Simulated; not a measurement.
# interstitial B in Si: molecular dynamics, part 2 of 3

The plan is to see whether the interstitial stays in its void or moves on. The start is relaxed first. Runs: 180 steps of 1 fs under a Nosé-Hoover thermostat at 600 K; 60 steps of 1 fs under a Nosé-Hoover thermostat at 840 K. The host cell (diamond) has 16 atoms; the extra atom is the last.

DFT PBE+D3(BJ), plane waves, PAW, scalar-relativistic, collinear spin.

### 6 The trajectory

One step in 7; energies are changes from step 0; msd is the mean square displacement from the start, the centre of mass held:

```csv
time (fs),T (K),potential energy change (meV/atom),conserved energy change (meV/atom),msd B (Å²),msd Si (Å²)
0.0,600,0.0,0.00,0.000,0.000
7.0,471,15.7,0.03,0.014,0.002
14.0,240,43.9,0.07,0.053,0.006
21.0,167,52.8,0.08,0.107,0.010
28.0,295,37.3,0.04,0.178,0.011
35.0,428,21.3,0.02,0.267,0.011
42.0,427,21.7,0.04,0.356,0.014
49.0,367,29.4,0.04,0.424,0.018
56.0,280,40.3,0.04,0.500,0.023
63.0,208,49.3,0.06,0.607,0.027
70.0,260,43.2,0.05,0.717,0.028
77.0,370,30.3,0.01,0.824,0.030
84.0,351,33.3,0.04,0.946,0.031
91.0,287,41.6,0.05,1.043,0.032
98.0,283,42.6,0.04,1.057,0.033
105.0,287,42.7,0.04,0.996,0.034
112.0,272,45.1,0.04,0.927,0.033
119.0,271,45.9,0.05,0.891,0.031
126.0,318,40.9,0.05,0.882,0.027
133.0,404,31.4,0.02,0.874,0.023
140.0,403,32.6,0.03,0.854,0.019
147.0,380,36.6,0.06,0.778,0.016
154.0,461,27.8,0.03,0.633,0.015
161.0,521,22.0,0.03,0.487,0.015
168.0,482,28.1,0.04,0.373,0.016
175.0,391,40.3,0.05,0.288,0.019
180.0,325,49.1,0.06,0.239,0.021
```

time (fs), T (K) and a bar:
```
      0.0        600 ##############################
      8.0        437 ##################
     16.0        195 
     23.0        189 
     31.0        364 #############
     39.0        442 ##################
     47.0        386 ##############
     55.0        294 ########
     63.0        208 #
     70.0        260 #####
     78.0        376 ##############
     86.0        329 ##########
     94.0        279 #######
    102.0        288 #######
    110.0        276 ######
    117.0        269 ######
    125.0        307 #########
    133.0        404 ################
    141.0        396 ###############
    149.0        395 ###############
    157.0        495 ######################
    164.0        516 ########################
    172.0        432 ##################
    180.0        325 ##########
```

Pair distribution over the second half of the run:

```csv
r (Å),g Si–Si,g Si–B
0.68,0.00,0.00
0.84,0.00,0.00
1.00,0.00,0.00
1.16,0.00,0.00
1.32,0.00,0.00
1.48,0.00,0.00
1.64,0.00,0.00
1.80,0.00,0.34
1.96,0.00,3.50
2.12,0.14,2.23
2.28,4.31,0.91
2.44,2.93,0.19
2.60,0.21,0.66
2.76,0.06,2.96
2.92,0.01,2.28
3.08,0.00,1.28
```

First peaks of g(r) that rise above 1 (not always the tallest), and, where a minimum follows, the mean number of second-named atoms round a first-named one up to the next minimum:

```csv
pair,peak (Å),height,minimum (Å),neighbours
Si–Si,2.36,5.2,-,-
Si–B,1.96,3.5,2.44,0.2
```

Maxima of the velocity power spectrum (cm⁻¹, relative height; resolution about 370 cm⁻¹): 420 (100).

### 7 Frames from the trajectory

Positions (Å) and forces (eV/Å):

```xyz
17
Lattice="0.000 5.430 5.430 5.430 0.000 5.430 5.430 5.430 0.000" Properties=species:S:1:pos:R:3:forces:R:3 pbc="T T T" time_fs=30.0 T=342 dE=0.5373
Si    0.089   -0.070    0.002   -0.734    0.333    0.306
Si    1.451    1.309    1.411   -0.853   -0.291   -0.529
Si    2.659    2.640   -0.022   -0.296    0.849   -0.393
Si    4.016    3.971    1.325    0.066    1.143   -0.604
Si    2.733    0.026    2.805   -0.168   -0.533   -0.032
Si    3.996    1.413    4.131    1.521   -0.542   -0.020
Si    5.448    2.688    2.605   -0.466    0.009    0.809
Si    6.693    4.069    4.009    0.607   -0.024    0.787
Si    0.006    2.659    2.650   -0.376    0.307   -0.213
Si    1.329    3.986    4.008    0.063    0.671   -0.183
Si    2.770    5.392    2.755    0.145    0.198    0.161
Si    4.138    6.839    4.139   -0.602   -0.437   -0.887
Si    2.694    2.829    5.434   -0.126   -0.154    0.228
Si    4.046    4.161    6.782    0.326   -0.446    0.556
Si    5.418    5.473    5.451    0.353   -0.522   -0.323
Si    6.825    6.764    6.765    0.337   -0.510    0.394
B     8.202    5.869    5.509    0.203   -0.050   -0.057
17
Lattice="0.000 5.430 5.430 5.430 0.000 5.430 5.430 5.430 0.000" Properties=species:S:1:pos:R:3:forces:R:3 pbc="T T T" time_fs=60.0 T=230 dE=0.7919
Si    0.008   -0.067    0.047    1.308   -0.716   -0.695
Si    1.371    1.212    1.347    0.894    0.912    0.194
Si    2.588    2.751   -0.121    0.772   -1.535    1.015
Si    3.985    4.106    1.196   -0.576   -0.710    0.854
Si    2.716   -0.056    2.894    0.155    0.705   -0.352
Si    4.258    1.325    4.181   -0.767    0.535   -1.098
Si    5.327    2.696    2.680    0.403    0.581   -0.720
Si    6.687    4.028    4.067   -0.466    0.221   -0.717
Si   -0.034    2.661    2.549    0.602   -0.440    0.746
Si    1.328    4.056    3.915   -0.190   -0.363    0.842
Si    2.849    5.382    2.785   -0.458   -0.371   -0.564
Si    4.075    6.820    4.012    0.590    0.342    1.101
Si    2.637    2.880    5.509    0.086   -0.264   -0.066
Si    4.091    4.148    6.875   -0.392    0.246   -1.005
Si    5.488    5.416    5.417   -0.778    0.792    0.544
Si    6.858    6.676    6.901   -0.126    0.077   -0.734
B     8.403    6.167    5.502   -1.056   -0.012    0.655
17
Lattice="0.000 5.430 5.430 5.430 0.000 5.430 5.430 5.430 0.000" Properties=species:S:1:pos:R:3:forces:R:3 pbc="T T T" time_fs=90.0 T=293 dE=0.6932
Si    0.160   -0.190   -0.017   -1.053    1.250    0.883
Si    1.460    1.278    1.335   -0.538   -0.951    0.768
Si    2.643    2.593   -0.042   -0.262    1.284   -0.955
Si    3.894    4.113    1.192    0.778    0.004   -0.459
Si    2.746    0.011    2.880   -0.261   -0.417   -0.508
Si    4.302    1.274    4.031   -0.864   -0.417    1.263
Si    5.303    2.828    2.595    0.347   -0.313   -0.050
Si    6.645    4.042    4.035    0.707    0.366    0.691
Si    0.031    2.620    2.603   -0.402    0.575   -0.146
Si    1.324    4.017    3.987    0.820   -0.970   -0.782
Si    2.814    5.332    2.762   -0.164    0.629    0.725
Si    4.127    6.828    4.087   -0.213   -0.350   -0.618
Si    2.619    2.898    5.534    0.029    0.846   -0.341
Si    4.058    4.147    6.795    0.144   -0.189    0.747
Si    5.395    5.497    5.464    0.600   -0.780   -0.145
Si    6.774    6.647    6.962   -0.524    0.288   -0.023
B     8.241    6.429    5.632    0.855   -0.855   -1.050
17
Lattice="0.000 5.430 5.430 5.430 0.000 5.430 5.430 5.430 0.000" Properties=species:S:1:pos:R:3:forces:R:3 pbc="T T T" time_fs=120.0 T=274 dE=0.7772
Si    0.166   -0.122    0.045   -0.087   -0.277   -1.015
Si    1.441    1.237    1.438   -0.324    0.968   -1.130
Si    2.635    2.653   -0.121    0.136   -0.263    0.693
Si    3.948    4.125    1.148   -0.350    0.465    0.763
Si    2.732   -0.044    2.771    0.096   -0.118    0.784
Si    4.173    1.225    4.073    1.020    0.596   -0.351
Si    5.372    2.886    2.542   -0.246   -0.224    1.195
Si    6.746    4.129    4.111   -0.289   -0.489   -0.702
Si    0.005    2.660    2.630   -0.161   -0.720   -0.128
Si    1.437    3.849    3.937   -0.773    1.659    0.438
Si    2.730    5.403    2.836    0.315   -0.388   -1.347
Si    4.141    6.772    4.064   -0.291    0.097    0.274
Si    2.633    2.962    5.540    0.217   -1.213    0.403
Si    4.064    4.112    6.853    0.451   -0.089   -0.207
Si    5.412    5.415    5.488   -0.090    0.085   -0.229
Si    6.666    6.691    6.933    1.427   -0.200   -0.566
B     8.224    6.387    5.409   -1.050    0.110    1.123
17
Lattice="0.000 5.430 5.430 5.430 0.000 5.430 5.430 5.430 0.000" Properties=species:S:1:pos:R:3:forces:R:3 pbc="T T T" time_fs=150.0 T=407 dE=0.5746
Si    0.111   -0.079   -0.092   -0.237    0.186    0.824
Si    1.361    1.340    1.300    0.643   -0.903    0.341
Si    2.665    2.705   -0.051    0.574    0.139    0.265
Si    3.982    4.221    1.251    1.010   -1.380   -0.780
Si    2.736   -0.076    2.780    0.100    1.349   -0.519
Si    4.169    1.298    4.144   -1.112   -0.017   -0.266
Si    5.386    2.851    2.751   -0.653   -0.330   -0.958
Si    6.784    4.087    4.068    0.220   -0.203    0.356
Si   -0.042    2.558    2.663    0.731    0.394    0.814
Si    1.376    4.029    3.987    0.409   -0.984   -0.208
Si    2.733    5.405    2.646   -0.391    0.261    1.352
Si    4.056    6.720    4.080   -0.139   -0.099    0.254
Si    2.706    2.833    5.586   -0.234    0.612   -1.023
Si    4.158    4.055    6.885   -0.490    0.015   -0.074
Si    5.435    5.336    5.448   -0.151    0.720   -0.154
Si    6.779    6.722    6.833   -1.667    0.638    0.998
B     7.983    6.247    5.430    1.387   -0.398   -1.220
17
Lattice="0.000 5.430 5.430 5.430 0.000 5.430 5.430 5.430 0.000" Properties=species:S:1:pos:R:3:forces:R:3 pbc="T T T" time_fs=180.0 T=325 dE=0.8348
Si    0.015    0.000   -0.089    0.419   -0.117   -0.256
Si    1.407    1.297    1.245   -0.633    0.930    0.514
Si    2.820    2.746    0.081   -0.889   -0.419   -0.786
Si    4.186    4.069    1.294   -0.930    1.351    0.533
Si    2.735    0.151    2.668    0.144   -1.892    0.323
Si    4.027    1.408    4.104    0.270   -0.385    0.206
Si    5.281    2.749    2.771    1.479    0.243   -0.005
Si    6.851    4.016    4.082    0.201    0.922   -0.050
Si    0.075    2.521    2.861   -0.749   -0.037   -1.008
Si    1.385    4.030    4.011   -0.192    0.460   -0.106
Si    2.681    5.427    2.649    0.158   -0.175   -0.494
Si    3.948    6.665    4.160    0.615    0.429   -0.566
Si    2.694    2.814    5.431   -0.045   -0.328    1.158
Si    4.170    4.009    6.884    0.081    0.182    0.189
Si    5.430    5.417    5.398    0.182   -0.762    0.443
Si    6.662    6.835    6.812    0.753   -0.323   -0.473
B     8.047    5.858    5.220   -0.865   -0.082    0.379
```

On run 1: Against a set 600 K the second half averages 367 K, going from 293 to 325 K over that half; 37 meV/atom has gone into potential energy, and a thermostat that acts over some 200 fs has not made it up in 180 fs. The conserved energy strays from its start by at most 0.08 meV/atom, 0.2 % of the mean kinetic energy, so a step of 1 fs is short enough over this time. The farthest move is 1.03 Å against a mean nearest distance of 2.3 Å: a large displacement, and the run is too short to tell whether atoms leave their places. The interstitial B17 strays up to 1.06 Å from where this run began and ends 0.50 Å from it (the host's drift taken out).

### 8 Run 2

60 steps of 1 fs under a Nosé-Hoover thermostat at 840 K, starting from the last frame of an earlier run, with new velocities.

input.yaml

```yaml
crystal:
  lattice:
    - [0.0, 5.43, 5.43]
    - [5.43, 0.0, 5.43]
    - [5.43, 5.43, 0.0]
  atoms:
    - { symbol: Si, position: [-0.00961882, -0.00679798, 0.00964152] }
    - { symbol: Si, position: [0.1045254, 0.1248386, 0.13429278] }
    - { symbol: Si, position: [0.0006721, 0.01431179, 0.5050649] }
    - { symbol: Si, position: [0.10830263, 0.12996148, 0.64104072] }
    - { symbol: Si, position: [0.0077795, 0.48352414, 0.02012404] }
    - { symbol: Si, position: [0.13672873, 0.61903376, 0.12262174] }
    - { symbol: Si, position: [0.02198864, 0.48822851, 0.48431281] }
    - { symbol: Si, position: [0.11473762, 0.63693174, 0.62483913] }
    - { symbol: Si, position: [0.4887149, 0.03826795, -0.02438183] }
    - { symbol: Si, position: [0.61289544, 0.12578735, 0.12923142] }
    - { symbol: Si, position: [0.49672976, -0.00888985, 0.50268363] }
    - { symbol: Si, position: [0.63317815, 0.1329052, 0.5942282] }
    - { symbol: Si, position: [0.5111155, 0.48905422, 0.00707677] }
    - { symbol: Si, position: [0.61901675, 0.64878294, 0.1192117] }
    - { symbol: Si, position: [0.49586173, 0.49825905, 0.50178647] }
    - { symbol: Si, position: [0.64319982, 0.61128921, 0.61559553] }
    - { symbol: B, position: [0.27919551, 0.68217858, 0.79969791], spin: 1.0 }
magnetization:
  spin_polarized: true
basis:
  ecutwfc: 420.0
kpoints:
  mp_grid: { grid: [2, 2, 2] }
hamiltonian:
  xc: pbe
  dispersion: d3bj
  pseudopotentials: { kind: paw, paw: { folder: soft_1 } }
scf:
  occupations: { method: fermi_dirac, width: 0.02 }
  lower_state_search: "off"
md:
  timestep: 1
  n_steps: 60
  ensemble: nvt_nose_hoover
  temperature: 840.0
  initial_velocities: maxwell_boltzmann
  seed: 679940
  nose_hoover: { tau: 200.0, chain_length: 3 }
```

Launch:

```bash
$ dft run input.yaml --threads 1 --pin off --max-ram 3072MiB --backend cpu --events-out ev --progress --plain --runs-dir out
```

Output, cut to the lines that bear on the results:

```text
Warning: md: disabling space-group detection — thermal motion breaks the input geometry's symmetry, so no spatial operation reduces the k-mesh or symmetrises the density; time reversal is kept, so that k and −k are solved as one point where they differ and the mesh holds both, and exact [...]
Warning: RAYON_NUM_THREADS=1 ignored (pool sized by the plan → 1); use --threads N
[...]
Pseudopotentials: kind: paw
Pseudopotential: Si, paw, valence charge 4, recommended cutoff 420 eV (normal), <dir>
Pseudopotential: B, paw, valence charge 3, recommended cutoff 420 eV (normal), <dir>
Functional definition: PBE
[...]
md step     0: t =     0.00 fs  T =   840.0 K  F+E_penalty+E_count = -10328.51572885 eV  E_kin = 1.737254 eV  conserved = -10326.77847446 eV  (19 SCF iters)
[...]
Starting moments: Σ|m| = 1 μB on 1 of 17 sites; this step starts from the density that it was given
[...]
spin=Collinear: Kerker preconditioning applied to the charge; magnetization (m = ρ↑ − ρ↓) channel mixes plain (no charge-response kernel on spin).
the starting moments were not kept: the SCF closed with an absolute magnetisation of 7.2e-2 μB, where they sum to 1 μB in size (1 site). That is at most 0.1 of that sum.
```

### 9 More of the same log: dynamics from the last frame of the run before

Output, continued, cut to the lines that bear on the results:

```text
md step     1: t =     1.00 fs  T =   840.8 K  F+E_penalty+E_count = -10328.51740997 eV  E_kin = 1.738910 eV  conserved = -10326.77849972 eV  (10 SCF iters)
[...]
md step    11: t =    11.00 fs  T =   664.9 K  F+E_penalty+E_count = -10328.15269406 eV  E_kin = 1.375092 eV  conserved = -10326.77776058 eV  (7 SCF iters)
[...]
md step    21: t =    21.00 fs  T =   563.8 K  F+E_penalty+E_count = -10327.94209931 eV  E_kin = 1.165965 eV  conserved = -10326.77760274 eV  (9 SCF iters)
[...]
WARN: dispersion: an atom stands within reach of a switch of its C6 between two reference coordination numbers of its element: through that C6 alone, e_disp changes by 0.025 eV or more while the distances to its neighbours run over a stretch of 0.05 Å that contains this geometry (sites [...]
  atom   1  Si     0.53839000    -1.37847642     0.15254042
  atom   2  Si    -0.74668030     0.65526359    -0.65758043
  atom   3  Si     0.40622409    -0.98416557    -0.49697849
  atom   4  Si     0.36415156     0.67166152     0.25049280
  atom   5  Si    -0.88486980     0.21641181     1.73650104
  atom   6  Si     0.60001749     0.83820833    -0.91035442
  atom   7  Si    -1.13951363    -1.01598643    -0.25786971
  atom   8  Si     0.75055697     1.08753530     0.57840829
[...]
--- MD trajectory: 60 steps, t = 0.0 → 60.0 fs ---
  final state: T = 453.6 K   F+E_penalty+E_count = -10327.69508244 eV   E_kin = 0.938027 eV
  conserved energy: peak-to-peak 1.386e-3 eV (8.154e-5 eV/atom) over 60.0 fs
```

It took 21 min on 1 thread of Arm Neoverse V1, shared host; peak memory 0.69 GiB.

### 10 The trajectory

The trajectory, every 3 steps (energies from step 0); msd is the mean square displacement from the start, the centre of mass held:

```csv
time (fs),T (K),potential energy change (meV/atom),conserved energy change (meV/atom),msd B (Å²),msd Si (Å²)
0.0,840,0.0,0.00,0.000,0.000
3.0,830,1.2,0.00,0.001,0.001
6.0,784,6.9,0.01,0.003,0.003
9.0,714,15.4,0.03,0.007,0.005
12.0,642,24.1,0.05,0.014,0.009
15.0,589,30.7,0.05,0.024,0.013
18.0,562,33.9,0.05,0.034,0.018
21.0,564,33.7,0.05,0.044,0.022
24.0,591,30.5,0.05,0.053,0.026
27.0,638,24.9,0.04,0.060,0.031
30.0,696,17.8,0.03,0.062,0.035
33.0,755,10.7,0.02,0.061,0.040
36.0,801,5.2,0.01,0.058,0.044
39.0,818,3.2,0.00,0.055,0.049
42.0,793,6.4,-0.01,0.054,0.055
45.0,722,15.1,0.00,0.057,0.061
48.0,620,27.6,0.03,0.063,0.067
51.0,519,40.0,0.06,0.073,0.072
54.0,452,48.3,0.07,0.085,0.078
57.0,432,50.9,0.07,0.100,0.083
60.0,454,48.3,0.05,0.121,0.087
```

time (fs), T (K) and a bar:
```
      0.0        840 ##############################
      3.0        830 #############################
      5.0        803 ###########################
      8.0        738 #######################
     10.0        689 ###################
     13.0        622 ##############
     16.0        576 ###########
     18.0        562 ##########
     21.0        564 ##########
     23.0        579 ###########
     26.0        620 ##############
     29.0        676 ##################
     31.0        716 #####################
     34.0        772 #########################
     37.0        810 ############################
     39.0        818 ############################
     42.0        793 ###########################
     44.0        750 #######################
     47.0        656 ################
     50.0        551 #########
     52.0        492 ####
     55.0        440 #
     57.0        432 
     60.0        454 ##
```

Pair distribution over the second half of the run:

```csv
r (Å),g Si–Si,g Si–B
0.68,0.00,0.00
0.84,0.00,0.00
1.00,0.00,0.00
1.16,0.00,0.00
1.32,0.00,0.00
1.48,0.00,0.00
1.64,0.00,0.00
1.80,0.00,0.45
1.96,0.00,2.47
2.12,0.20,2.54
2.28,3.76,1.57
2.44,3.27,1.74
2.60,0.30,1.37
2.76,0.07,1.88
2.92,0.00,1.52
3.08,0.00,0.83
```

First peaks of g(r) that rise above 1 (not always the tallest), and, where a minimum follows, the mean number of second-named atoms round a first-named one up to the next minimum:

```csv
pair,peak (Å),height,minimum (Å),neighbours
Si–Si,2.36,4.7,-,-
Si–B,2.04,3.0,-,-
```

(Continued in part 3 of 3.)
